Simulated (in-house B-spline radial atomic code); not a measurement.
# Hs³⁺: a fraction of an electron moved 7s → 7d

Aim: the energy of Hs³⁺ as a fraction of an electron is moved 7s → 7d, to see how far it bends away from a straight line.

Method: scalar-relativistic (spin-free one-electron X2C) PW91, spin-polarised, spherical fractional occupations, Fermi nucleus, basis-set limit. Code: in-house B-spline radial atomic code version 1.

### Step 1. What is computed

| Property | Result |
| --- | --- |
| element | hassium (Z = 108) |
| charge | +3 |
| electrons | 105 |
| configuration | [Rn] 5f14 6d4 7s1 |
| Hamiltonian | scalar-relativistic (X2C) |
| nucleus | Fermi, rms radius 5.967 fm |

The outer shells:

[Rn] 5f14 6d4 7s1
```
[Rn] core
5f [↑↓][↑↓][↑↓][↑↓][↑↓][↑↓][↑↓]
6d [↑ ][↑ ][↑ ][↑ ][  ]
7s [↑ ]
```

Where spins are not typed, each open shell is filled with up spins first.

### Step 2. The start, at fraction 0

The run's settings:

```ini
Z = 108
electrons = 105.0
configuration = [Rn] 5f14 6d4 7s1
hamiltonian = x2c
method = pw91,pw91
spin_polarised = True
nucleus = fermi
rms_radius = 5.966643181944908
mass_number = 269
atomic_mass = 269.133649
speed_of_light = 137.035999084
```

Results of the run (chosen fields of its result record, rounded):

```text
{
  "status": "converged",
  "scf [iteration, energy, orbital gradient]": [
    [1, -42610.1783207, 2.72],
    [2, -42616.0995993, 0.319],
    [3, -42616.7353284, 0.116],
    [4, -42616.7943184, 0.0454],
    [5, -42616.7993905, 0.0108],
    [6, -42616.800315, 0.00191],
    [7, -42616.8003481, 8.71e-05],
    [8, -42616.8003482, 6.41e-05],
    [9, -42616.8003483, 1.42e-06],
    [10, -42616.8003483, 2.09e-07]
  ],
  "energy [hartree]": {"total": -42616.8003483, "kinetic": 58578.988689, "nuclear": -115887.169807, "coulomb": 15360.7077732, "xc": -669.327003704},
  "orbitals [hartree, bohr; first row names the columns]": [
    ["name", "occ", "eps", "<r>", "<r^2>", "<1/r>", "r_max"],
    ["1s up", 1.0, -6362.715, 0.0094695, 0.00013513, 209.74, 0.0046533],
    ["1s down", 1.0, -6362.7138, 0.0094695, 0.00013513, 209.74, 0.0046533],
    ["2s up", 1.0, -1272.0325, 0.042856, 0.0022574, 51.949, 0.036552],
    ["2s down", 1.0, -1272.0272, 0.042856, 0.0022574, 51.949, 0.036552],
    ["2p up", 3.0, -995.38938, 0.042421, 0.0022341, 31.127, 0.032276],
    ["2p down", 3.0, -995.38471, 0.042421, 0.0022341, 31.127, 0.032276],
    ["3s up", 1.0, -338.11734, 0.11379, 0.015008, 17.574, 0.10613],
    ["3s down", 1.0, -338.11537, 0.11379, 0.015008, 17.574, 0.10613],
    ["3p up", 3.0, -263.63535, 0.12137, 0.017239, 12.184, 0.11229],
    ["3p down", 3.0, -263.63338, 0.12137, 0.017239, 12.184, 0.11229],
    ["3d up", 5.0, -208.82485, 0.11313, 0.014956, 10.589, 0.093383],
    ["3d down", 5.0, -208.82131, 0.11313, 0.014956, 10.589, 0.093384],
    ["4s up", 1.0, -95.192563, 0.24466, 0.067814, 7.2676, 0.23548],
    ["4s down", 1.0, -95.188279, 0.24466, 0.067814, 7.2675, 0.23549],
    ["4p up", 3.0, -70.89955, 0.26967, 0.082789, 5.4547, 0.25832],
    ["4p down", 3.0, -70.895573, 0.26967, 0.082786, 5.4546, 0.25833],
    ["4d up", 5.0, -50.342013, 0.28082, 0.090706, 4.7521, 0.26286],
    ["4d down", 5.0, -50.337333, 0.28081, 0.090701, 4.7521, 0.26287],
    ["5s up", 1.0, -24.454331, 0.48819, 0.26681, 3.2605, 0.4721],
    ["5s down", 1.0, -24.444459, 0.48821, 0.26684, 3.2604, 0.47209],
    ["5p up", 3.0, -16.409177, 0.55652, 0.34789, 2.5397, 0.53205],
    ["5p down", 3.0, -16.400298, 0.55653, 0.34789, 2.5395, 0.53209],
    ["4f up", 7.0, -31.598943, 0.26825, 0.083112, 4.3723, 0.22219],
    ["4f down", 7.0, -31.594536, 0.26824, 0.083104, 4.3724, 0.22219],
    ["5d up", 5.0, -9.1484968, 0.63787, 0.46147, 2.1108, 0.59161],
    ["5d down", 5.0, -9.1392711, 0.63753, 0.46084, 2.1114, 0.59167],
    ["6s up", 1.0, -4.996153, 1.029, 1.1805, 1.3767, 0.95682],
    ["6s down", 1.0, -4.9513778, 1.0224, 1.1648, 1.3876, 0.95416],
    ["6p up", 3.0, -2.9542213, 1.276, 1.8226, 1.0307, 1.1536],
    ["6p down", 3.0, -2.8700994, 1.2622, 1.7838, 1.0451, 1.1451],
    ["5f up", 7.0, -2.742385, 0.8036, 0.75911, 1.6253, 0.67113],
    ["5f down", 7.0, -2.7206247, 0.79754, 0.74559, 1.6343, 0.67055],
    ["6d up", 4.0, -1.297353, 1.8076, 3.7055, 0.70184, 1.5447],
    ["7s up", 1.0, -1.2700877, 2.3598, 6.1835, 0.55062, 2.1644]
  ],
  "sum_r [bohr^k]": {"-1": 1158.307, "1": 52.27397, "2": 54.93996}
}
```

It took 0.27 s on 1 thread, shared host.

### Step 3. 0.125 electron moved 7s → 7d

Changes to the settings of step 2:

```diff
@@ -2,3 +2,3 @@
 electrons = 105.0
-configuration = [Rn] 5f14 6d4 7s1
+configuration = [Rn] 5f14 6d4 7s0.875 7d0.125
 hamiltonian = x2c
```

Result record:

```text
{
  "status": "converged",
  "iterations": 10,
  "energy [hartree]": {"total": -42616.7022426, "kinetic": 58578.7711143, "nuclear": -115884.842207, "coulomb": 15358.6673085, "xc": -669.298458228},
  "orbitals [hartree, bohr; first row names the columns]": [
    ["name", "occ", "eps", "<r>"],
    ["1s up", 1.0, -6362.7353, 0.0094695],
    ["1s down", 1.0, -6362.7343, 0.0094695],
    ["2s up", 1.0, -1272.0522, 0.042856],
    ["2s down", 1.0, -1272.0469, 0.042856],
    ["2p up", 3.0, -995.40907, 0.042421],
    ["2p down", 3.0, -995.4044, 0.042421],
    ["3s up", 1.0, -338.13694, 0.11379],
    ["3s down", 1.0, -338.135, 0.11379],
    ["3p up", 3.0, -263.65495, 0.12137],
    ["3p down", 3.0, -263.653, 0.12137],
    ["3d up", 5.0, -208.84443, 0.11313],
    ["3d down", 5.0, -208.8409, 0.11313],
    ["4s up", 1.0, -95.212165, 0.24466],
    ["4s down", 1.0, -95.207911, 0.24466],
    ["4p up", 3.0, -70.919139, 0.26967],
    ["4p down", 3.0, -70.915205, 0.26967],
    ["4d up", 5.0, -50.361591, 0.28082],
    ["4d down", 5.0, -50.356954, 0.28081],
    ["5s up", 1.0, -24.473882, 0.48819],
    ["5s down", 1.0, -24.464024, 0.48821],
    ["5p up", 3.0, -16.428692, 0.55651],
    ["5p down", 3.0, -16.419852, 0.55653],
    ["4f up", 7.0, -31.618522, 0.26825],
    ["4f down", 7.0, -31.614155, 0.26824],
    ["5d up", 5.0, -9.1679247, 0.63786],
    ["5d down", 5.0, -9.1587911, 0.63752],
    ["6s up", 1.0, -5.0153977, 1.0289],
    ["6s down", 1.0, -4.9705578, 1.0224],
    ["6p up", 3.0, -2.9731273, 1.2755],
    ["6p down", 3.0, -2.8890001, 1.2619],
    ["5f up", 7.0, -2.7616993, 0.80353],
    ["5f down", 7.0, -2.7400161, 0.79748],
    ["6d up", 4.0, -1.3136265, 1.8031],
    ["7s up", 0.875, -1.2827529, 2.3537],
    ["7d up", 0.125, -0.49188671, 4.4835]
  ],
  "sum_r [bohr^k]": {"-1": 1158.285, "1": 52.51263, "2": 56.8495},
  "energy_minus_base [hartree]": 0.0981057497
}
```

Run time: 0.17 s. Hardware: 1 thread, shared host.

energy_minus_base is the energy less that of the reference run.

### Step 4. 0.25 electron moved 7s → 7d

Changes to the settings of step 3:

```diff
@@ -2,3 +2,3 @@
 electrons = 105.0
-configuration = [Rn] 5f14 6d4 7s0.875 7d0.125
+configuration = [Rn] 5f14 6d4 7s0.75 7d0.25
 hamiltonian = x2c
```

Result record:

```text
{
  "status": "converged",
  "iterations": 10,
  "energy [hartree]": {"total": -42616.6028176, "kinetic": 58578.5495848, "nuclear": -115882.523113, "coulomb": 15356.6406238, "xc": -669.269912839},
  "orbitals [hartree, bohr; first row names the columns]": [
    ["name", "occ", "eps", "<r>"],
    ["1s up", 1.0, -6362.7555, 0.0094695],
    ["1s down", 1.0, -6362.7547, 0.0094695],
    ["2s up", 1.0, -1272.0718, 0.042856],
    ["2s down", 1.0, -1272.0666, 0.042856],
    ["2p up", 3.0, -995.42864, 0.042421],
    ["2p down", 3.0, -995.42398, 0.042421],
    ["3s up", 1.0, -338.15642, 0.11379],
    ["3s down", 1.0, -338.15452, 0.11379],
    ["3p up", 3.0, -263.67442, 0.12137],
    ["3p down", 3.0, -263.67251, 0.12137],
    ["3d up", 5.0, -208.86389, 0.11313],
    ["3d down", 5.0, -208.86037, 0.11313],
    ["4s up", 1.0, -95.23165, 0.24466],
    ["4s down", 1.0, -95.227427, 0.24466],
    ["4p up", 3.0, -70.938612, 0.26967],
    ["4p down", 3.0, -70.93472, 0.26967],
    ["4d up", 5.0, -50.381051, 0.28082],
    ["4d down", 5.0, -50.376457, 0.28081],
    ["5s up", 1.0, -24.493317, 0.48819],
    ["5s down", 1.0, -24.483472, 0.48821],
    ["5p up", 3.0, -16.44809, 0.55651],
    ["5p down", 3.0, -16.439289, 0.55653],
    ["4f up", 7.0, -31.637984, 0.26825],
    ["4f down", 7.0, -31.633656, 0.26824],
    ["5d up", 5.0, -9.1872344, 0.63785],
    ["5d down", 5.0, -9.1781944, 0.63752],
    ["6s up", 1.0, -5.0345208, 1.0289],
    ["6s down", 1.0, -4.9896185, 1.0223],
    ["6p up", 3.0, -2.9918942, 1.275],
    ["6p down", 3.0, -2.9077763, 1.2617],
    ["5f up", 7.0, -2.780893, 0.80346],
    ["5f down", 7.0, -2.7592899, 0.79743],
    ["6d up", 4.0, -1.3297247, 1.7988],
    ["7s up", 0.75, -1.2952919, 2.3487],
    ["7d up", 0.25, -0.49641487, 4.448]
  ],
  "sum_r [bohr^k]": {"-1": 1158.263, "1": 52.74578, "2": 58.69895},
  "energy_minus_base [hartree]": 0.197530688
}
```

Run time: 0.18 s. Hardware: 1 thread, shared host.

### Step 5. 0.375 electron moved 7s → 7d

Changes to the settings of step 4:

```diff
@@ -2,3 +2,3 @@
 electrons = 105.0
-configuration = [Rn] 5f14 6d4 7s0.75 7d0.25
+configuration = [Rn] 5f14 6d4 7s0.625 7d0.375
 hamiltonian = x2c
```

Result record:

```text
{
  "status": "converged",
  "iterations": 9,
  "energy [hartree]": {"total": -42616.5026651, "kinetic": 58578.3255508, "nuclear": -115880.21011, "coulomb": 15354.6238667, "xc": -669.241972613},
  "orbitals [hartree, bohr; first row names the columns]": [
    ["name", "occ", "eps", "<r>"],
    ["1s up", 1.0, -6362.7757, 0.0094695],
    ["1s down", 1.0, -6362.7751, 0.0094695],
    ["2s up", 1.0, -1272.0913, 0.042856],
    ["2s down", 1.0, -1272.0861, 0.042856],
    ["2p up", 3.0, -995.44813, 0.042421],
    ["2p down", 3.0, -995.44348, 0.042421],
    ["3s up", 1.0, -338.17582, 0.11379],
    ["3s down", 1.0, -338.17395, 0.11379],
    ["3p up", 3.0, -263.69382, 0.12137],
    ["3p down", 3.0, -263.69193, 0.12137],
    ["3d up", 5.0, -208.88326, 0.11313],
    ["3d down", 5.0, -208.87975, 0.11313],
    ["4s up", 1.0, -95.251051, 0.24466],
    ["4s down", 1.0, -95.24686, 0.24466],
    ["4p up", 3.0, -70.958001, 0.26967],
    ["4p down", 3.0, -70.954153, 0.26967],
    ["4d up", 5.0, -50.400428, 0.28082],
    ["4d down", 5.0, -50.395879, 0.28081],
    ["5s up", 1.0, -24.512669, 0.48819],
    ["5s down", 1.0, -24.502838, 0.48821],
    ["5p up", 3.0, -16.467406, 0.5565],
    ["5p down", 3.0, -16.458644, 0.55653],
    ["4f up", 7.0, -31.657362, 0.26825],
    ["4f down", 7.0, -31.653075, 0.26824],
    ["5d up", 5.0, -9.2064617, 0.63785],
    ["5d down", 5.0, -9.197516, 0.63751],
    ["6s up", 1.0, -5.0535607, 1.0288],
    ["6s down", 1.0, -5.0085977, 1.0223],
    ["6p up", 3.0, -3.0105663, 1.2745],
    ["6p down", 3.0, -2.9264698, 1.2614],
    ["5f up", 7.0, -2.8000032, 0.80339],
    ["5f down", 7.0, -2.7784821, 0.79737],
    ["6d up", 4.0, -1.3456627, 1.7945],
    ["7s up", 0.625, -1.3075637, 2.3441],
    ["7d up", 0.375, -0.50430553, 4.4206]
  ],
  "sum_r [bohr^k]": {"-1": 1158.241, "1": 52.97454, "2": 60.4933},
  "energy_minus_base [hartree]": 0.297683238
}
```

It took 0.18 s on 1 thread, shared host.

[end of part 1 of 2]
